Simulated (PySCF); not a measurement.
# ReH2 (sextet) at other levels of theory, part 2 of 3

PySCF 2.14.0; each run moves one setting of the base script, with the edits that it forces.

## Step 3: Population analysis

Run 1 changes step after the SCF: nevpt2 → analyze.

The input, input.py:

```python
from pyscf import gto, scf

mol = gto.M(
    atom='Re -0.0049 0.0001 0; H 0.4578 -0.0072 1.7432; H 0.4578 -0.0072 -1.7432',
    basis='jorge-dzp-dkh',
    charge=0,
    spin=5,
    verbose=4,
)
mf = scf.ROHF(mol)
mf = mf.sfx2c1e()
mf.level_shift = 0.3
mf.kernel()
mf.analyze()
print('orbital energies (hartree):', mf.mo_energy[..., max(0, mol.nelec[1]-3):mol.nelec[0]+3].round(4))
```

Run with:

```console
$ OMP_NUM_THREADS=1 python input.py
```

Standard output:

```text
[... 41 set-up lines left out, the same as in an earlier log ...]
init E= -16556.1789070578
  HOMO = 0.102057655181001  LUMO = 0.293027931746167  gap/eV = 5.19657
cycle= 1 E= -16599.670627925  delta_E= -43.5  |g|= 0.827  |ddm|= 4.77
  HOMO = 0.0360461751296626  LUMO = 0.331561084932161  gap/eV = 8.04137
cycle= 2 E= -16599.7634461179  delta_E= -0.0928  |g|= 0.121  |ddm|= 1.03
  HOMO = 0.0531678171682834  LUMO = 0.337652487771288  gap/eV = 7.74122
cycle= 3 E= -16599.7867504251  delta_E= -0.0233  |g|= 0.062  |ddm|= 0.416
  HOMO = 0.0366755926756088  LUMO = 0.334508302135892  gap/eV = 8.10444
cycle= 4 E= -16599.7944443517  delta_E= -0.00769  |g|= 0.0246  |ddm|= 0.287
  HOMO = 0.03726468718002  LUMO = 0.33500179185557  gap/eV = 8.10184
cycle= 5 E= -16599.7957575291  delta_E= -0.00131  |g|= 0.0127  |ddm|= 0.0866
  HOMO = 0.0336399681249695  LUMO = 0.334474139782655  gap/eV = 8.18611
cycle= 6 E= -16599.7959934659  delta_E= -0.000236  |g|= 0.00521  |ddm|= 0.0339
  HOMO = 0.0332635472409475  LUMO = 0.334216720266133  gap/eV = 8.18935
cycle= 7 E= -16599.7960426792  delta_E= -4.92e-05  |g|= 0.0022  |ddm|= 0.0184
  HOMO = 0.032818157778685  LUMO = 0.334103472144292  gap/eV = 8.19839
cycle= 8 E= -16599.796052074  delta_E= -9.39e-06  |g|= 0.000994  |ddm|= 0.0082
  HOMO = 0.0329904551417783  LUMO = 0.334098037323464  gap/eV = 8.19355
cycle= 9 E= -16599.7960536041  delta_E= -1.53e-06  |g|= 0.000355  |ddm|= 0.0042
  HOMO = 0.0329171278473162  LUMO = 0.334080374618722  gap/eV = 8.19507
cycle= 10 E= -16599.7960538224  delta_E= -2.18e-07  |g|= 0.00014  |ddm|= 0.0015
  HOMO = 0.0329210793501851  LUMO = 0.334074404697914  gap/eV = 8.19480
cycle= 11 E= -16599.7960538574  delta_E= -3.49e-08  |g|= 5.35e-05  |ddm|= 0.000585
  HOMO = 0.0329202265178683  LUMO = 0.334074596532571  gap/eV = 8.19483
cycle= 12 E= -16599.796053862  delta_E= -4.63e-09  |g|= 2.23e-05  |ddm|= 0.000198
  HOMO = 0.0329165101873592  LUMO = 0.334073681467884  gap/eV = 8.19490
cycle= 13 E= -16599.7960538627  delta_E= -7.24e-10  |g|= 8.64e-06  |ddm|= 7.64e-05
  HOMO = -0.117080875047121  LUMO = 0.0340744221669878  gap/eV = 4.11315
Extra cycle  E= -16599.7960538628  delta_E= -1.27e-10  |g|= 3.93e-06  |ddm|= 3.19e-05
converged SCF energy = -16599.7960538628
**** SCF Summaries ****
Total Energy =                      -16599.796053862835834
Nuclear Repulsion Energy =              44.162419678027462
One-electron Energy =               -22791.880907673421461
Two-electron Energy =                 6147.922434132557100
Two-electron Coulomb Energy =         6472.638838224756000
DFT Exchange-Correlation Energy =     -324.716404092198900
HOMO-LUMO gap [eV] =                     4.113145141460934
**** MO energy ****
                Roothaan           | alpha              | beta
MO #1   energy= -2656.4932329628   | -2656.49351940185  | -2656.49294652374  occ= 2
MO #2   energy= -442.792838679338  | -442.796242338959  | -442.789435019714  occ= 2
MO #3   energy= -411.612117400118  | -411.615212382306  | -411.60902241793   occ= 2
MO #4   energy= -411.612083599269  | -411.615148935815  | -411.609018262723  occ= 2
MO #5   energy= -411.611907244686  | -411.614388914322  | -411.609425575048  occ= 2
MO #6   energy= -102.010265413224  | -102.012227600152  | -102.008303226296  occ= 2
MO #7   energy= -94.0038494496042  | -94.005799115417   | -94.0018997837915  occ= 2
MO #8   energy= -94.0037631621474  | -94.005741872435   | -94.0017844518605  occ= 2
MO #9   energy= -94.0037099276407  | -94.0060761140023  | -94.0013437412794  occ= 2
MO #10  energy= -73.8918413017735  | -73.8956021269559  | -73.8880804765907  occ= 2
MO #11  energy= -73.891840996082   | -73.8956097392605  | -73.8880722529039  occ= 2
MO #12  energy= -73.8908898301371  | -73.8950397170833  | -73.8867399431909  occ= 2
MO #13  energy= -73.890778875953   | -73.8947492259735  | -73.8868085259327  occ= 2
MO #14  energy= -73.8901515379921  | -73.893121283734   | -73.8871817922505  occ= 2
MO #15  energy= -22.2374476621238  | -22.2480535588488  | -22.2268417653972  occ= 2
MO #16  energy= -18.787279589595   | -18.7986052204122  | -18.7759539587774  occ= 2
MO #17  energy= -18.7867458837144  | -18.7981321686343  | -18.7753595987944  occ= 2
MO #18  energy= -18.7848330479298  | -18.7967245534114  | -18.7729415424473  occ= 2
MO #19  energy= -10.3196785546389  | -10.3332223310238  | -10.3061347783519  occ= 2
MO #20  energy= -10.3196571699124  | -10.3332635817885  | -10.3060507581364  occ= 2
MO #21  energy= -10.3169027235793  | -10.3314547373062  | -10.3023507099371  occ= 2
MO #22  energy= -10.3165744684899  | -10.3304718528221  | -10.3026770842076  occ= 2
MO #23  energy= -10.3155926341806  | -10.3259829365897  | -10.305202331826   occ= 2
MO #24  energy= -3.36529341036729  | -3.46429540068998  | -3.26629142220438  occ= 2
MO #25  energy= -2.59856575600032  | -2.61092413976538  | -2.58620737223564  occ= 2
MO #26  energy= -2.59856520260872  | -2.61092482772711  | -2.58620557749072  occ= 2
MO #27  energy= -2.59579117526766  | -2.60894304068322  | -2.58263930983703  occ= 2
MO #28  energy= -2.59570333027468  | -2.60895042072915  | -2.5824562398272   occ= 2
MO #29  energy= -2.59475811784398  | -2.60676909764711  | -2.5827471380308   occ= 2
MO #30  energy= -2.5943049957656   | -2.60606892942242  | -2.58254106208686  occ= 2
MO #31  energy= -2.59428198971807  | -2.60554968142935  | -2.58301429801138  occ= 2
MO #32  energy= -2.26277894446702  | -2.39636131312286  | -2.12919657596892  occ= 2
MO #33  energy= -2.26196441061858  | -2.3947630149079   | -2.12916580429586  occ= 2
MO #34  energy= -2.25801213773337  | -2.37343435299208  | -2.1425899212935   occ= 2
MO #35  energy= -0.474843224074874 | -0.49897918067605  | -0.450707328404874 occ= 2
MO #36  energy= -0.382382154910944 | -0.397161294466868 | -0.367601966904924 occ= 2
MO #37  energy= -0.143507620046007 | -0.384024408923907 | 0.0970092485169063 occ= 1
MO #38  energy= -0.13901708797175  | -0.449784194005899 | 0.17174995266449   occ= 1
MO #39  energy= -0.138591655087881 | -0.444252753969333 | 0.167069430944195  occ= 1
MO #40  energy= -0.131264790938631 | -0.435502149070414 | 0.172972479571129  occ= 1
MO #41  energy= -0.117080875047121 | -0.399850651432031 | 0.165687593782729  occ= 1
MO #42  energy= 0.0340744221669878 | 0.0145273426432627 | 0.0536211037306129 occ= 0
MO #43  energy= 0.0364819939569015 | 0.0181438032624911 | 0.0548201725585076 occ= 0
MO #44  energy= 0.148772758782718  | 0.141415192758154  | 0.156130494349548  occ= 0
MO #45  energy= 0.222224731219629  | 0.19532548664456   | 0.24912421395399   occ= 0
MO #46  energy= 0.489094486600719  | 0.456030937133571  | 0.522158064758968  occ= 0
MO #47  energy= 0.760476803106931  | 0.744755829468011  | 0.776197773843495  occ= 0
MO #48  energy= 0.777838523235499  | 0.770318913833655  | 0.78535813311884   occ= 0
MO #49  energy= 1.14874323100088   | 1.11382061479555   | 1.18366586121299   occ= 0
MO #50  energy= 1.24792512444919   | 1.1841120450958    | 1.31173819544503   occ= 0
MO #51  energy= 1.25225225693444   | 1.20021981281645   | 1.30428478375031   occ= 0
MO #52  energy= 1.27684030025748   | 1.20850375671378   | 1.34517685144813   occ= 0
MO #53  energy= 1.30698619331198   | 1.24555300134992   | 1.36841946477756   occ= 0
MO #54  energy= 1.30793907493252   | 1.24534630519587   | 1.37053191299274   occ= 0
MO #55  energy= 1.33357456762039   | 1.28906065748302   | 1.3780885462715    occ= 0
MO #56  energy= 1.50706975526477   | 1.46153798441782   | 1.55260157132445   occ= 0
MO #57  energy= 1.63880204673718   | 1.59726565926178   | 1.68033843529688   occ= 0
MO #58  energy= 1.7083750087284    | 1.66631889288425   | 1.7504311335563    occ= 0
MO #59  energy= 1.75431144534066   | 1.69754430844201   | 1.81107858213385   occ= 0
MO #60  energy= 1.83592634829381   | 1.7742043335546    | 1.8976483634662    occ= 0
MO #61  energy= 1.87650660642764   | 1.78586737288822   | 1.96714584029522   occ= 0
MO #62  energy= 1.91729627058179   | 1.80596636431987   | 2.02862617747952   occ= 0
MO #63  energy= 1.91819021366436   | 1.80583459911989   | 2.03054582887513   occ= 0
MO #64  energy= 1.97589316261877   | 1.94017723247864   | 2.01160909401657   occ= 0
MO #65  energy= 2.01588823658759   | 1.95672453611817   | 2.07505194163962   occ= 0
MO #66  energy= 2.04677901219695   | 1.99456782779948   | 2.0989902018343    occ= 0
MO #67  energy= 2.08855924431125   | 2.02766877053111   | 2.14944971810891   occ= 0
MO #68  energy= 2.62083489051154   | 2.59409904194568   | 2.64757073988708   occ= 0
MO #69  energy= 2.67543994291276   | 2.65304572518608   | 2.69783416059615   occ= 0
MO #70  energy= 11.1596128995639   | 11.1393928067475   | 11.1798329926994   occ= 0
 ** Mulliken pop on meta-lowdin orthogonal AOs  **
 ** Mulliken pop  **
pop of  0 Re 1s           2.00000
pop of  0 Re 2s           1.99979
pop of  0 Re 3s           1.99797
pop of  0 Re 4s           1.99169
pop of  0 Re 5s           1.97301
pop of  0 Re 6s           0.91401
pop of  0 Re 7s           0.00449
pop of  0 Re 8s           0.03309
pop of  0 Re 2px          2.00000
pop of  0 Re 2py          2.00000
pop of  0 Re 2pz          2.00000
pop of  0 Re 3px          1.99999
pop of  0 Re 3py          2.00000
pop of  0 Re 3pz          1.99998
pop of  0 Re 4px          1.99997
pop of  0 Re 4py          1.99997
pop of  0 Re 4pz          1.99994
pop of  0 Re 5px          1.99975
pop of  0 Re 5py          1.99976
pop of  0 Re 5pz          1.99937
pop of  0 Re 6px          0.00157
pop of  0 Re 6py          0.00041
pop of  0 Re 6pz          0.04368
pop of  0 Re 7px          0.00013
pop of  0 Re 7py          0.00010
pop of  0 Re 7pz          0.00192
pop of  0 Re 3dxy         1.99999
pop of  0 Re 3dyz         1.99999
pop of  0 Re 3dz^2        1.99999
pop of  0 Re 3dxz         1.99999
pop of  0 Re 3dx2-y2      1.99999
pop of  0 Re 4dxy         1.99937
pop of  0 Re 4dyz         1.99936
pop of  0 Re 4dz^2        1.99921
pop of  0 Re 4dxz         1.99934
pop of  0 Re 4dx2-y2      1.99937
pop of  0 Re 5dxy         0.99985
pop of  0 Re 5dyz         1.00004
pop of  0 Re 5dz^2        0.94543
pop of  0 Re 5dxz         1.04822
pop of  0 Re 5dx2-y2      1.00015
pop of  0 Re 6dxy         0.00052
pop of  0 Re 6dyz         0.00050
pop of  0 Re 6dz^2        0.00100
pop of  0 Re 6dxz         0.00131
pop of  0 Re 6dx2-y2      0.00052
pop of  0 Re 4f-3         1.99884
pop of  0 Re 4f-2         1.99883
pop of  0 Re 4f-1         1.99879
pop of  0 Re 4f+0         1.99880
pop of  0 Re 4f+1         1.99880
pop of  0 Re 4f+2         1.99883
pop of  0 Re 4f+3         1.99884
pop of  0 Re 5f-3         0.00117
pop of  0 Re 5f-2         0.00119
pop of  0 Re 5f-1         0.00121
pop of  0 Re 5f+0         0.00180
pop of  0 Re 5f+1         0.00151
pop of  0 Re 5f+2         0.00120
pop of  0 Re 5f+3         0.00117
pop of  1 H 1s            1.48557
pop of  1 H 2s            0.03288
pop of  1 H 2px           0.00047
pop of  1 H 2py           0.00006
pop of  1 H 2pz           0.00316
pop of  2 H 1s            1.48557
pop of  2 H 2s            0.03288
pop of  2 H 2px           0.00047
pop of  2 H 2py           0.00006
pop of  2 H 2pz           0.00316
 ** Mulliken atomic charges  **
charge of    0Re =      1.04428
charge of    1H =     -0.52214
charge of    2H =     -0.52214
Dipole moment(X, Y, Z, Debye): -2.01098,  0.03173,  0.00000
orbital energies (hartree): [-2.258  -0.4748 -0.3824 -0.1435 -0.139  -0.1386 -0.1313 -0.1171  0.0341
  0.0365  0.1488]
```

It took 3.6 s on 1 thread of Arm Neoverse N1, shared host.

Outcome: E(SCF) = -16599.796054 Eh (no change), 13 cycles, μ = 2.01 D.

## Step 4: MP2 (UHF)

Run 2 changes step after the SCF: nevpt2 → mp2; SCF type: ROHF → UHF; frozen orbitals: none → 23.

The input, input.py:

```python
from pyscf import gto, scf, mp

mol = gto.M(
    atom='Re -0.0049 0.0001 0; H 0.4578 -0.0072 1.7432; H 0.4578 -0.0072 -1.7432',
    basis='jorge-dzp-dkh',
    charge=0,
    spin=5,
    verbose=4,
)
mf = scf.UHF(mol)
mf = mf.sfx2c1e()
mf.level_shift = 0.3
mf.kernel()
mp.MP2(mf, frozen=23).kernel()
mf.dip_moment()
print('orbital energies (hartree):', [e[max(0, n-3):n+3].round(4) for e, n in zip(mf.mo_energy, mol.nelec)])
```

Run with:

```console
$ OMP_NUM_THREADS=1 python input.py
```

Standard output:

```text
[... 21 set-up lines left out, the same as in an earlier log ...]
******** <class 'pyscf.x2c.sfx2c1e.sfX2C1eUHF'> ********
method = sfX2C1eUHF
[... 12 set-up lines left out, the same as in an earlier log ...]
number electrons alpha = 41  beta = 36
[... 5 set-up lines left out, the same as in an earlier log ...]
init E= -16556.1789070578
[... the frontier-level lines of each cycle are left out ...]

cycle= 1 E= -16599.670627925  delta_E= -43.5  |g|= 0.624  |ddm|= 4.77
cycle= 2 E= -16599.7569032732  delta_E= -0.0863  |g|= 0.132  |ddm|= 0.854
cycle= 3 E= -16599.7820658103  delta_E= -0.0252  |g|= 0.0847  |ddm|= 0.352
cycle= 4 E= -16599.7985658021  delta_E= -0.0165  |g|= 0.054  |ddm|= 0.328
cycle= 5 E= -16599.8068247654  delta_E= -0.00826  |g|= 0.0304  |ddm|= 0.267
cycle= 6 E= -16599.8091185979  delta_E= -0.00229  |g|= 0.0145  |ddm|= 0.105
cycle= 7 E= -16599.8097514126  delta_E= -0.000633  |g|= 0.00665  |ddm|= 0.0521
cycle= 8 E= -16599.8098717899  delta_E= -0.00012  |g|= 0.00321  |ddm|= 0.0215
cycle= 9 E= -16599.8098974771  delta_E= -2.57e-05  |g|= 0.00148  |ddm|= 0.0106
cycle= 10 E= -16599.8099029717  delta_E= -5.49e-06  |g|= 0.000712  |ddm|= 0.00474
cycle= 11 E= -16599.8099044031  delta_E= -1.43e-06  |g|= 0.000326  |ddm|= 0.00263
cycle= 12 E= -16599.809904711  delta_E= -3.08e-07  |g|= 0.000161  |ddm|= 0.00127
cycle= 13 E= -16599.8099047922  delta_E= -8.12e-08  |g|= 8.57e-05  |ddm|= 0.000737
cycle= 14 E= -16599.8099048145  delta_E= -2.22e-08  |g|= 4.48e-05  |ddm|= 0.00041
cycle= 15 E= -16599.8099048208  delta_E= -6.31e-09  |g|= 2.33e-05  |ddm|= 0.000229
cycle= 16 E= -16599.8099048227  delta_E= -1.86e-09  |g|= 1.21e-05  |ddm|= 0.000128
cycle= 17 E= -16599.8099048231  delta_E= -4.66e-10  |g|= 6.14e-06  |ddm|= 6.14e-05
Extra cycle  E= -16599.8099048232  delta_E= -1.27e-10  |g|= 3.64e-06  |ddm|= 2.99e-05
converged SCF energy = -16599.8099048232  <S^2> = 8.7897426  2S+1 = 6.013233

******** <class 'pyscf.mp.ump2.UMP2'> ********
nocc = (np.int64(18), np.int64(13)), nmo = (47, 47)
frozen orbitals 23
E(UMP2) = -16600.1567883075  E_corr = -0.346883484277092
E(SCS-UMP2) = -16600.1139571745  E_corr = -0.304052351292448
E_corr(same-spin) = -0.12947057289238
E_corr(oppo-spin) = -0.217412911384713
Dipole moment(X, Y, Z, Debye): -1.95705,  0.03088,  0.00000
orbital energies (hartree): [array([-0.4411, -0.3724, -0.3213,  0.0126,  0.0166,  0.1438]), array([-2.1341, -0.461 , -0.3882,  0.0379,  0.0555,  0.0652])]
```

It took 4.2 s on 1 thread of Arm Neoverse N1, shared host.

Outcome: E(SCF) = -16599.809905 Eh (-0.3769 eV from the base), E(MP2) − E(SCF) = -0.34688 Eh, ⟨S²⟩ = 8.790, μ = 1.96 D (of the SCF density).

(Continued in part 3 of 3.)
